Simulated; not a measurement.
# Te3Pt: a trial structure relaxed

Where does Te3Pt go from the start given, Cu3Au (L1_2) type (Pm-3m, No. 221)?

Program: an electronic-structure code. Level of theory: DFT PBE, scalar-relativistic, plane waves, PAW. These are calculated values, not measurements.

1 further run of the same task is left out (it didn't finish).

### 1 The starting structure

Symmetry: Pm-3m, No. 221, cubic system. The conventional cell has a = 4.810 Å, b = 4.810 Å, c = 4.810 Å, α = 90.00°, β = 90.00°, γ = 90.00°. Te (site symmetry 4/mmm) has 8 Te at 3.40 Å and 4 Pt at 3.40 Å as nearest neighbours. Around Pt (site symmetry m-3m) lie 12 Te at 3.40 Å.

Coordinates:

```xyz
4
Lattice="4.8104 0.0000 0.0000 0.0000 4.8104 0.0000 0.0000 0.0000 4.8104" Properties=species:S:1:pos:R:3 pbc="T T T"
Te    0.0000    2.4052    2.4052
Te    2.4052    0.0000    2.4052
Te    2.4052    2.4052    0.0000
Pt    0.0000    0.0000    0.0000
```

### 2 A first look at the start

Input file input.yaml:

```yaml
crystal:
  lattice:
    - [4.8104400943, 0.0, 0.0]
    - [0.0, 4.8104400943, 0.0]
    - [0.0, 0.0, 4.8104400943]
  atoms:
    - { symbol: Te, position: [0.0, 0.5, 0.5] }
    - { symbol: Te, position: [0.5, 0.0, 0.5] }
    - { symbol: Te, position: [0.5, 0.5, 0.0] }
    - { symbol: Pt, position: [0.0, 0.0, 0.0] }
basis:
  ecutwfc: 420
kpoints:
  mp_grid: { grid: [4, 4, 4] }
hamiltonian:
  xc: pbe
scf:
  occupations: { method: gaussian, width: 0.1 }
  lower_state_search: "off"
output:
  forces: true
  stress: true
  eigenvalues: true
```

Launch:

```bash
$ dft run input.yaml --threads 1 --pin off --max-ram 2560MiB --backend cpu --events-out ev --progress --plain --runs-dir out
```

The program printed, shortened:

```text
Warning: RAYON_NUM_THREADS=1 ignored (pool sized by the plan → 1); use --threads N
[...]
Pseudopotentials: kind: paw
Pseudopotential: Te, paw, valence charge 16, recommended cutoff 420 eV (normal), Te.paw
Pseudopotential: Pt, paw, valence charge 18, recommended cutoff 420 eV (normal), Pt.paw
Functional definition: PBE
[...]
Crystal: 4 atoms, lattice volume = 111.315 Å³
Basis set: ecut = 420 eV, 2109 PW (Γ), exchange–correlation on 72×72×72 points (8 copies of the dense FFT grid, shifted against one another)
Bands: 40, of which v1, the nominal top of the filled ones, is band 33 counted from 1 (32 counted from 0)
Symmetry: 48 space group operations
Space group: Pm-3m (ITA 221), of the structure as read, at distance tolerance 4.8e-5 Å
k-points: 10 of 64
[...]
SCF iter   1: F=—  HF=-33460.213239 eV  |F-HF|=—  |Δ(HF+E_count)|=         —  Δρ=3.48e-3  dr2=2.32e-2  ethr=1.77e-3  ⟨swp⟩=7.5  Hψ=1664  notcnv=0
[...]
SCF iter   7: F=-33460.210847 eV  HF=-33460.210847 eV  |F-HF|=7.82e-9  |Δ(HF+E_count)|=   3.68e-8  Δρ=2.43e-6  dr2=1.44e-8  ethr=1.52e-10  ⟨swp⟩=9.0  Hψ=1700  notcnv=0
[...]
SCF converged after 7 iterations
Free energy (F): -33460.210847 eV
[...]
E sigma→0 (E₀):  -33460.198382 eV
Entropy (-TS):   -0.024930 eV (-6.232 meV/atom)
Fermi energy:    11.331128 eV
[...]
--- Forces (eV/Å), atoms counted from 1 ---
  atom   1  Te     0.00000000    -0.00000000     0.00000000
  atom   2  Te     0.00000000    -0.00000000     0.00000000
  atom   3  Te     0.00000000     0.00000000    -0.00000000
  atom   4  Pt    -0.00000000     0.00000000     0.00000000
[...]
--- Stress (GPa, compression-positive) ---
       -6.534466      -0.000000       0.000000
       -0.000000      -6.534466       0.000000
       -0.000000       0.000000      -6.534466
  P = ⅓ Tr σ = -6.5345 GPa (-65.345 kbar)
--- Band table (eV; the first three rows and the last of 10) ---
[...]
```

Run time: 3.9 s. Hardware: 1 thread of Intel Xeon Platinum 8259CL at 2.50GHz (Skylake/Cascade Lake), shared host; peak memory 0.43 GiB.

The probe gives pressure -6.5 GPa, largest force 0.00 eV/Å, gap on this mesh none (metal). Stress or forces are large, so a loose relaxation on a coarse mesh comes first.

### 3 Coarse relaxation

input.yaml, as its differences from that of step 2:

```diff
@@ -23 +23,6 @@
   eigenvalues: true
+relax:
+  adjacent_minimum: "off"
+  f_tol: 0.04
+  max_steps: 70
+  cell: { stress_tol: 0.4 }
```

Launch:

```bash
$ dft run input.yaml --threads 1 --pin off --max-ram 2560MiB --backend cpu --events-out ev --progress --plain --runs-dir out
```

The program printed:

```text
Warning: RAYON_NUM_THREADS=1 ignored (pool sized by the plan → 1); use --threads N
Engine: dft, x86_64-unknown-linux-gnu
[... 4 set-up lines as earlier in the session ...]
  parameter kappa = 0.804
  parameter beta = 0.06672455060314922
  exchange = pbe_x(kappa = kappa, mu = beta*pi^2/3)
  correlation = pbe_c(beta = beta)
Crystal: 4 atoms, lattice volume = 111.315 Å³
Basis set: ecut = 420 eV, 2109 PW (Γ), exchange–correlation on 72×72×72 points (8 copies of the dense FFT grid, shifted against one another)
Bands: 40, of which v1, the nominal top of the filled ones, is band 33 counted from 1 (32 counted from 0)
[... 2 set-up lines as earlier in the session ...]
k-points: 10 of 64
Non-local potential: Te, projectors of the file, l = 0: 2, l = 1: 2, l = 2: 2, l = 3: 2
Non-local potential: Pt, projectors of the file, l = 0: 3, l = 1: 2, l = 2: 2, l = 3: 1
PAW form: soft (Blöchl's): semilocal exchange-correlation on the pseudo side does not see the compensation charge
PAW one-centre angular grid: Te, 590 points (default); XC on 64 Gauss nodes
PAW one-centre angular grid: Pt, 590 points (default); XC on 64 Gauss nodes
Initial density: superposition of atomic densities (neutral atoms: chi_scale 0, normalization atom), corrected by the library's trained network
Initial wavefunctions: pseudopotential atomic-orbital guess
Functional: x = pbe(κ = 0.804, μ = 0.2195149727645171), c = pbe(β = 0.06672455060314922)
SCF iter   1: F=—  HF=-33460.213239 eV  |F-HF|=—  |Δ(HF+E_count)|=         —  Δρ=3.48e-3  dr2=2.32e-2  ethr=1.77e-3  ⟨swp⟩=7.5  Hψ=1664  notcnv=0
preconditioner: auto → Kerker (q_TF=auto, 2.501 Å⁻¹)  [metal: Δε(μ)=0.081 eV  Ē_g=7.374 eV  σ=0.100 eV  W_gap=0.41  n_scr=26 (ndim 8)  ℏωp=18.6 eV  f_vac=0.000  D(μ)=5.23/eV (n_scr^D=32)]
SCF iter   2: F=—  HF=-33460.211722 eV  |F-HF|=—  |Δ(HF+E_count)|=   1.52e-3  Δρ=1.95e-3  dr2=7.82e-3  ethr=3.52e-5  ⟨swp⟩=2.0  Hψ=516  notcnv=0
SCF iter   3: F=—  HF=-33460.210839 eV  |F-HF|=—  |Δ(HF+E_count)|=   8.83e-4  Δρ=3.02e-4  dr2=2.17e-4  ethr=1.18e-5  ⟨swp⟩=1.5  Hψ=390  notcnv=0
SCF iter   4: F=—  HF=-33460.210829 eV  |F-HF|=—  |Δ(HF+E_count)|=   1.08e-5  Δρ=1.12e-4  dr2=1.62e-5  ethr=3.29e-7  ⟨swp⟩=2.0  Hψ=506  notcnv=0
SCF iter   5: F=—  HF=-33460.210847 eV  |F-HF|=—  |Δ(HF+E_count)|=   1.79e-5  Δρ=2.97e-5  dr2=1.28e-6  ethr=2.46e-8  ⟨swp⟩=2.2  Hψ=525  notcnv=0
SCF iter   6: F=—  HF=-33460.210847 eV  |F-HF|=—  |Δ(HF+E_count)|=   5.72e-7  Δρ=7.35e-6  dr2=1.00e-7  ethr=1.94e-9  ⟨swp⟩=2.2  Hψ=523  notcnv=0
SCF iter   7: F=-33460.210847 eV  HF=-33460.210847 eV  |F-HF|=7.82e-9  |Δ(HF+E_count)|=   3.68e-8  Δρ=2.43e-6  dr2=1.44e-8  ethr=1.52e-10  ⟨swp⟩=9.0  Hψ=1700  notcnv=0
SCF 1 converged in 7 iterations: F = -33460.210847 eV  dr2 = 1.44e-8
relax step   1: F+E_penalty+E_count = -33460.21084714 eV  Δ(F+E_penalty+E_count) = +0.000e0 eV  max|allowed force component| = 1.617e-29 eV/Å  Δτ_max = 0.0000 Å  P = -6.534 GPa  Ω = 111.315 Å³  (7 SCF iters, dr2 threshold 1.00e-7 eV, accepted)
Crystal: 4 atoms, lattice volume = 95.652 Å³
Basis set: ecut = 420 eV, 1863 PW (Γ), exchange–correlation on 72×72×72 points (8 copies of the dense FFT grid, shifted against one another)
Initial density: handed on by an earlier stage of this run
Initial wavefunctions: those handed on with the density
iter 1 solved again at ethr=2.09e-4 eV; its pass at ethr=3.10e-3 eV (dr2=1.38e-1 eV) is discarded
SCF iter   1: F=—  HF=-33460.499426 eV  |F-HF|=—  |Δ(HF+E_count)|=         —  Δρ=8.72e-3  dr2=1.39e-1  ethr=2.09e-4  ⟨swp⟩=1.2  Hψ=2141  notcnv=0
preconditioner: auto → Resta (q_TF=auto, 2.565 Å⁻¹)  ε∞=7.2  [insulator: Δε(μ)=0.170 eV  Ē_g=8.049 eV  σ=0.100 eV  W_gap=0.73  n_scr=26 (ndim 8)  ℏωp=20.1 eV  f_vac=0.000  D(μ)=2.81/eV (n_scr^D=18)  ε∞_Penn≈7.2]
SCF iter   2: F=—  HF=-33460.484754 eV  |F-HF|=—  |Δ(HF+E_count)|=   1.47e-2  Δρ=3.84e-3  dr2=2.65e-2  ethr=2.09e-4  ⟨swp⟩=1.1  Hψ=402  notcnv=0
SCF iter   3: F=—  HF=-33460.482364 eV  |F-HF|=—  |Δ(HF+E_count)|=   2.39e-3  Δρ=6.26e-4  dr2=2.11e-4  ethr=4.01e-5  ⟨swp⟩=2.0  Hψ=446  notcnv=0
SCF iter   4: F=—  HF=-33460.482439 eV  |F-HF|=—  |Δ(HF+E_count)|=   7.48e-5  Δρ=1.92e-4  dr2=5.42e-5  ethr=3.20e-7  ⟨swp⟩=2.0  Hψ=731  notcnv=0
SCF iter   5: F=—  HF=-33460.482436 eV  |F-HF|=—  |Δ(HF+E_count)|=   2.87e-6  Δρ=3.56e-5  dr2=1.46e-6  ethr=8.21e-8  ⟨swp⟩=2.0  Hψ=454  notcnv=0
SCF iter   6: F=—  HF=-33460.482436 eV  |F-HF|=—  |Δ(HF+E_count)|=   1.84e-7  Δρ=1.64e-5  dr2=5.52e-7  ethr=6.06e-10  ⟨swp⟩=7.2  Hψ=1659  notcnv=0
SCF iter   7: F=-33460.482436 eV  HF=-33460.482436 eV  |F-HF|=2.18e-9  |Δ(HF+E_count)|=   5.17e-8  Δρ=2.19e-6  dr2=3.32e-9  ethr=6.06e-10  ⟨swp⟩=4.0  Hψ=1218  notcnv=0
SCF 2 converged in 7 iterations: F = -33460.482436 eV  dr2 = 3.32e-9
relax step   2: F+E_penalty+E_count = -33460.48243606 eV  Δ(F+E_penalty+E_count) = -2.716e-1 eV  max|allowed force component| = 3.648e-30 eV/Å  Δτ_max = 0.0000 Å  P = +2.539 GPa  Ω = 95.652 Å³  energy of the carried Pulay correction = +3.393e-3 eV  (7 SCF iters, dr2 threshold 4.00e-7 eV, accepted)
Crystal: 4 atoms, lattice volume = 99.571 Å³
Basis set: ecut = 420 eV, 1935 PW (Γ), exchange–correlation on 72×72×72 points (8 copies of the dense FFT grid, shifted against one another)
iter 1 solved again at ethr=2.06e-5 eV; its pass at ethr=3.10e-3 eV (dr2=1.36e-2 eV) is discarded
SCF iter   1: F=—  HF=-33460.504859 eV  |F-HF|=—  |Δ(HF+E_count)|=         —  Δρ=2.58e-3  dr2=1.40e-2  ethr=2.06e-5  ⟨swp⟩=1.4  Hψ=1868  notcnv=0
preconditioner: auto → Kerker (q_TF=auto, 2.548 Å⁻¹)  [metal: Δε(μ)=0.037 eV  Ē_g=7.884 eV  σ=0.100 eV  W_gap=0.20  n_scr=26 (ndim 8)  ℏωp=19.7 eV  f_vac=0.000  D(μ)=3.82/eV (n_scr^D=26)]
SCF iter   2: F=—  HF=-33460.503608 eV  |F-HF|=—  |Δ(HF+E_count)|=   1.25e-3  Δρ=1.24e-3  dr2=3.34e-3  ethr=2.06e-5  ⟨swp⟩=1.1  Hψ=401  notcnv=0
SCF iter   3: F=—  HF=-33460.503287 eV  |F-HF|=—  |Δ(HF+E_count)|=   3.22e-4  Δρ=1.89e-4  dr2=4.03e-5  ethr=5.06e-6  ⟨swp⟩=2.0  Hψ=437  notcnv=0
SCF iter   4: F=—  HF=-33460.503304 eV  |F-HF|=—  |Δ(HF+E_count)|=   1.71e-5  Δρ=3.75e-5  dr2=2.07e-6  ethr=6.11e-8  ⟨swp⟩=2.0  Hψ=719  notcnv=0
iter 5 did not close the SCF: its close was put off for the readings that it lacked (scf_convergence_deferred on its scf_iter line)
SCF iter   5: F=-33460.503304 eV  HF=-33460.503304 eV  |F-HF|=5.39e-8  |Δ(HF+E_count)|=   2.69e-8  Δρ=1.30e-5  dr2=2.35e-7  ethr=3.13e-9  ⟨swp⟩=2.5  Hψ=609  notcnv=0
SCF iter   6: F=-33460.503304 eV  HF=-33460.503304 eV  |F-HF|=1.22e-8  |Δ(HF+E_count)|=   1.03e-8  Δρ=4.49e-6  dr2=2.76e-8  ethr=3.57e-10  ⟨swp⟩=3.3  Hψ=1670  notcnv=0
SCF 3 converged in 6 iterations: F = -33460.503304 eV  dr2 = 2.76e-8
relax step   3: F+E_penalty+E_count = -33460.50330364 eV  Δ(F+E_penalty+E_count) = -2.087e-2 eV  max|allowed force component| = 8.057e-30 eV/Å  Δτ_max = 0.0000 Å  P = -0.633 GPa  Ω = 99.571 Å³  energy of the carried Pulay correction = +2.496e-3 eV  (6 SCF iters, dr2 threshold 4.00e-7 eV, accepted)
Crystal: 4 atoms, lattice volume = 98.764 Å³
iter 1 solved again at ethr=6.77e-7 eV; its pass at ethr=3.10e-3 eV (dr2=4.47e-4 eV) is discarded
SCF iter   1: F=—  HF=-33460.505241 eV  |F-HF|=—  |Δ(HF+E_count)|=         —  Δρ=5.08e-4  dr2=5.22e-4  ethr=6.77e-7  ⟨swp⟩=2.1  Hψ=1818  notcnv=0
preconditioner: auto → Kerker (q_TF=auto, 2.551 Å⁻¹)  [metal: Δε(μ)=0.073 eV  Ē_g=7.914 eV  σ=0.100 eV  W_gap=0.38  n_scr=26 (ndim 8)  ℏωp=19.8 eV  f_vac=0.000  D(μ)=3.48/eV (n_scr^D=26)]
SCF iter   2: F=—  HF=-33460.505197 eV  |F-HF|=—  |Δ(HF+E_count)|=   4.45e-5  Δρ=2.41e-4  dr2=1.21e-4  ethr=6.77e-7  ⟨swp⟩=1.1  Hψ=402  notcnv=0
SCF iter   3: F=—  HF=-33460.505195 eV  |F-HF|=—  |Δ(HF+E_count)|=   1.94e-6  Δρ=3.73e-5  dr2=1.38e-6  ethr=1.84e-7  ⟨swp⟩=2.0  Hψ=442  notcnv=0
iter 4 did not close the SCF: its close was put off for the readings that it lacked (scf_convergence_deferred on its scf_iter line)
SCF iter   4: F=-33460.505195 eV  HF=-33460.505195 eV  |F-HF|=4.46e-8  |Δ(HF+E_count)|=   1.19e-7  Δρ=7.07e-6  dr2=8.00e-8  ethr=2.10e-9  ⟨swp⟩=2.0  Hψ=715  notcnv=0
iter 5 did not close the SCF: its close was put off for the readings that it lacked (scf_convergence_deferred on its scf_iter line)
SCF iter   5: F=-33460.505195 eV  HF=-33460.505195 eV  |F-HF|=2.29e-9  |Δ(HF+E_count)|=   4.62e-9  Δρ=2.92e-6  dr2=1.19e-8  ethr=1.21e-10  ⟨swp⟩=2.3  Hψ=700  notcnv=0
SCF iter   6: F=-33460.505195 eV  HF=-33460.505195 eV  |F-HF|=5.82e-10  |Δ(HF+E_count)|=  2.47e-10  Δρ=8.82e-7  dr2=1.28e-9  ethr=1.81e-11  ⟨swp⟩=2.5  Hψ=1156  notcnv=0
SCF 4 converged in 6 iterations: F = -33460.505195 eV  dr2 = 1.28e-9
relax step   4: F+E_penalty+E_count = -33460.50519476 eV  Δ(F+E_penalty+E_count) = -1.891e-3 eV  max|allowed force component| = 1.795e-29 eV/Å  Δτ_max = 0.0000 Å  P = -0.040 GPa  Ω = 98.764 Å³  energy of the carried Pulay correction = +2.678e-3 eV  (6 SCF iters, dr2 threshold 4.00e-7 eV, accepted)
Basis set: ecut = 420 eV, 1935 PW (Γ), exchange–correlation on 64×64×64 points (8 copies of the dense FFT grid, shifted against one another)
Initial wavefunctions: pseudopotential atomic-orbital guess (no wavefunctions were taken with the density)
iter 1 solved again at ethr=6.44e-8 eV; its pass at ethr=3.10e-3 eV (dr2=4.25e-5 eV) is discarded
SCF iter   1: F=—  HF=-33460.502597 eV  |F-HF|=—  |Δ(HF+E_count)|=         —  Δρ=1.72e-4  dr2=4.42e-6  ethr=6.44e-8  ⟨swp⟩=4.0  Hψ=2664  notcnv=0
preconditioner: auto → Kerker (q_TF=auto, 2.551 Å⁻¹)  [metal: Δε(μ)=0.067 eV  Ē_g=7.916 eV  σ=0.100 eV  W_gap=0.35  n_scr=26 (ndim 8)  ℏωp=19.8 eV  f_vac=0.000  D(μ)=3.53/eV (n_scr^D=26)]
SCF iter   2: F=—  HF=-33460.502504 eV  |F-HF|=—  |Δ(HF+E_count)|=   9.25e-5  Δρ=8.82e-5  dr2=1.10e-6  ethr=6.69e-9  ⟨swp⟩=2.0  Hψ=606  notcnv=0
SCF iter   3: F=—  HF=-33460.502506 eV  |F-HF|=—  |Δ(HF+E_count)|=   1.58e-6  Δρ=1.51e-5  dr2=5.65e-8  ethr=1.66e-9  ⟨swp⟩=2.0  Hψ=726  notcnv=0
iter 4 did not close the SCF: its close was put off for the readings that it lacked (scf_convergence_deferred on its scf_iter line)
SCF iter   4: F=-33460.502506 eV  HF=-33460.502506 eV  |F-HF|=6.26e-10  |Δ(HF+E_count)|=   4.83e-8  Δρ=1.40e-6  dr2=1.25e-9  ethr=8.56e-11  ⟨swp⟩=2.0  Hψ=730  notcnv=0
iter 5 did not close the SCF: its close was put off for the readings that it lacked (scf_convergence_deferred on its scf_iter line)
SCF iter   5: F=-33460.502506 eV  HF=-33460.502506 eV  |F-HF|=5.09e-11  |Δ(HF+E_count)|=  2.76e-10  Δρ=4.16e-7  dr2=1.30e-10  ethr=1.90e-12  ⟨swp⟩=2.3  Hψ=734  notcnv=0
SCF iter   6: F=-33460.502506 eV  HF=-33460.502506 eV  |F-HF|=0.00e0  |Δ(HF+E_count)|=  4.37e-11  Δρ=6.84e-8  dr2=1.01e-11  ethr=1.00e-12  ⟨swp⟩=2.9  Hψ=1282  notcnv=0
SCF 5 converged in 6 iterations: F = -33460.502506 eV  dr2 = 1.01e-11
relax step   5: F+E_penalty+E_count = -33460.50250575 eV  Δ(F+E_penalty+E_count) = +2.689e-3 eV  max|allowed force component| = 5.233e-29 eV/Å  Δτ_max = 0.0000 Å  P = -0.042 GPa  Ω = 98.764 Å³  stress off target by 4.21e-2 GPa  SCF on the basis re-selected at this cell (its energy is not comparable with the rows above)  (6 SCF iters)
basis re-selected at this cell: Δ(F+E_penalty+E_count) = +2.689e-3 eV, ΔP = -0.002 GPa vs the last step (what re-selecting the basis moved, of the pressure what is left beyond the Pulay correction that the steps carried, after the strain that the cell walked since its last selection, with what the two solves' SCF thresholds leave and, on support functions, any second-order correction that the steps lacked; it is no measure of the basis error at this ecutwfc). The dense FFT grid was sized anew with the basis: this SCF ran on 32×32×32 points, the steps before it on 36×36×36, so part of this shift can come from that change (see relax.cell in the input reference). This SCF's stress stands 4.21e-2 GPa from its target on what of the cell is left free (relax.cell.stress_tol is 4.00e-1 GPa) and its largest allowed force component is 5.23e-29 eV/Å (relax.f_tol is 4.00e-2 eV/Å): within both
SCF converged after 6 iterations
Free energy (F): -33460.502506 eV
Harris-Foulkes:  -33460.502506 eV  (|F-HF|=0.00e0)
Internal energy: -33460.484860 eV  (E = F + TS)
E sigma→0 (E₀):  -33460.493683 eV
Entropy (-TS):   -0.017646 eV (-4.411 meV/atom)
Fermi energy:    13.560517 eV
--- Per-component energies (eV) ---
  E_band       = -872.800337
  E_kinetic    = 1179.576342
  E_local      = -4815.607495  (includes V_loc(G=0)·N_el)
  E_nonlocal   = -729.995825
  E_hartree    = 2766.696492
  E_xc         = -633.828394
  E_vxc        = -613.929838  (∫ρ·V_xc dr)
  E_paw        = -23439.825004  (= ΣΔE_a)
  E_vpaw       = -1426.236266  (= ΣTr[D̂ρ^β])
  E_aug_tail   = -0.000326  (compensation charges beyond the density's cutoff)
  E_ewald      = -7787.500650
  E_smearing   = -0.017646  (= −TS)
  E_closure    = 0.000000  (closes the sum)
  Σ components = -33460.502506   (vs F -33460.502506, Δ=0.00e0)
--- Forces (eV/Å), atoms counted from 1 ---
  atom   1  Te     0.00000000     0.00000000     0.00000000
  atom   2  Te     0.00000000     0.00000000    -0.00000000
  atom   3  Te    -0.00000000    -0.00000000    -0.00000000
  atom   4  Pt     0.00000000     0.00000000    -0.00000000
  max |Σ_I F_I| component: 1.84e-29 eV/Å
--- Stress (GPa, compression-positive) ---
       -0.042079       0.000000      -0.000000
        0.000000      -0.042079      -0.000000
       -0.000000      -0.000000      -0.042079
  P = ⅓ Tr σ = -0.0421 GPa (-0.421 kbar)
--- Band table (eV; the first three rows and the last of 10) ---
  k-point 0: bands = ["-83.8161", "-38.0787", "-38.0787", "-38.0787", "-24.1579", "-24.1579", "-24.1523", "-24.1523", "-24.1523", "-24.1332", "-24.1332", "-24.1332", "-24.1254", "-24.1210", "-24.0879", "-24.0879", "-24.0773", "-24.0773", "-24.0773", "-0.7888", "3.5276", "3.5276", "8.1661", "8.1661", "8.1661", "11.3193", "11.3193", "11.3193", "11.4745", "11.4745", "11.9852", "12.7392", "12.7392", "12.7392", "14.8806", "14.8806", "14.8806", "19.0453", "19.5753", "19.5753"]
  k-point 1: bands = ["-83.8161", "-38.0789", "-38.0787", "-38.0787", "-24.1577", "-24.1532", "-24.1504", "-24.1446", "-24.1446", "-24.1351", "-24.1307", "-24.1307", "-24.1255", "-24.1205", "-24.0924", "-24.0878", "-24.0878", "-24.0878", "-24.0773", "-0.4203", "2.5397", "3.6323", "8.3880", "8.3880", "8.8520", "10.3668", "10.9566", "10.9566", "11.3403", "11.5766", "12.7794", "12.8151", "12.8151", "13.5768", "13.9187", "14.5072", "14.5072", "19.4286", "19.4827", "20.1494"]
  k-point 2: bands = ["-83.8161", "-38.0790", "-38.0787", "-38.0787", "-24.1575", "-24.1478", "-24.1456", "-24.1389", "-24.1389", "-24.1376", "-24.1329", "-24.1128", "-24.1128", "-24.1127", "-24.1115", "-24.1115", "-24.0998", "-24.0877", "-24.0773", "0.2919", "1.3517", "3.7464", "8.6529", "8.6529", "9.6846", "9.7669", "10.8028", "10.8028", "11.3617", "11.5549", "11.6956", "12.1377", "12.1377", "13.9637", "15.0665", "15.0665", "16.5293", "17.1189", "19.3854", "19.6131"]
  k-point 9: bands = ["-83.8161", "-38.0789", "-38.0789", "-38.0789", "-24.1562", "-24.1562", "-24.1562", "-24.1514", "-24.1310", "-24.1310", "-24.1272", "-24.1272", "-24.1272", "-24.0944", "-24.0944", "-24.0944", "-24.0924", "-24.0924", "-24.0924", "2.0130", "2.0130", "2.0130", "6.3681", "7.8346", "7.8346", "7.8346", "11.1142", "11.6738", "11.6738", "11.8463", "11.8463", "11.8463", "15.6014", "15.6014", "15.8310", "15.8310", "15.8310", "21.7926", "21.7926", "21.7926"]
--- Relaxed structure (4 steps of the walk, 4 accepted, 1 SCFs on fresh bases) ---
  F+E_penalty+E_count = -33460.50250575 eV   max|allowed force component| = 5.233e-29 eV/Å   (the final SCF, on the basis selected at the relaxed cell)
  cell:  # Å, volume = 98.7637 Å³
    - [4.622382081526306, 7.302484372468269e-34, -1.9901276092001435e-33]
    - [7.302484372468269e-34, 4.622382081526306, 0.0]
    - [-2.1185229388259594e-33, 0.0, 4.622382081526306]
  atoms:
    - { symbol: Te, position: [6.672743403347558e-36, 0.49999999999999994, 0.49999999999999994] }
    - { symbol: Te, position: [0.49999999999999994, 5.8907812857624395e-36, 0.49999999999999994] }
    - { symbol: Te, position: [0.49999999999999994, 0.49999999999999994, 4.1704646270913096e-36] }
    - { symbol: Pt, position: [6.00546906301357e-35, -7.454705520927515e-36, -8.340929254184075e-37] }
```

Run time: 17 s. Hardware: 1 thread of Intel Xeon Platinum 8259CL at 2.50GHz (Skylake/Cascade Lake), shared host; peak memory 0.46 GiB.

Relaxation path:

```csv
step,energy from step 1 (eV/cell),largest force component (eV/Å),pressure (GPa),volume (Å³)
1,0.0000,0.0000,-6.53,111.32
2,-0.2716,0.0000,2.54,95.65
3,-0.2925,0.0000,-0.63,99.57
4,-0.2943,0.0000,-0.04,98.76
5,-0.2917,0.0000,-0.04,98.76
```

Step 1 is the start. Step 5 repeats the geometry before it on a plane-wave basis chosen anew for that cell, so its energy need not be comparable with the rows above.

|  | before | after | change |
| --- | --- | --- | --- |
| a (Å) | 4.810 | 4.622 | -3.9 % |
| b (Å) | 4.810 | 4.622 | -3.9 % |
| c (Å) | 4.810 | 4.622 | -3.9 % |
| volume (Å³/atom) | 27.83 | 24.69 | -11.3 % |
| shortest distance (Å) | 3.401 | 3.269 | -3.9 % |
| space group (0.01 Å) | Pm-3m | Pm-3m | same |

Forces and stress were held to the start's 48 operations: a distortion of lower symmetry was not tested.

(Part 1 of 2 ends here.)
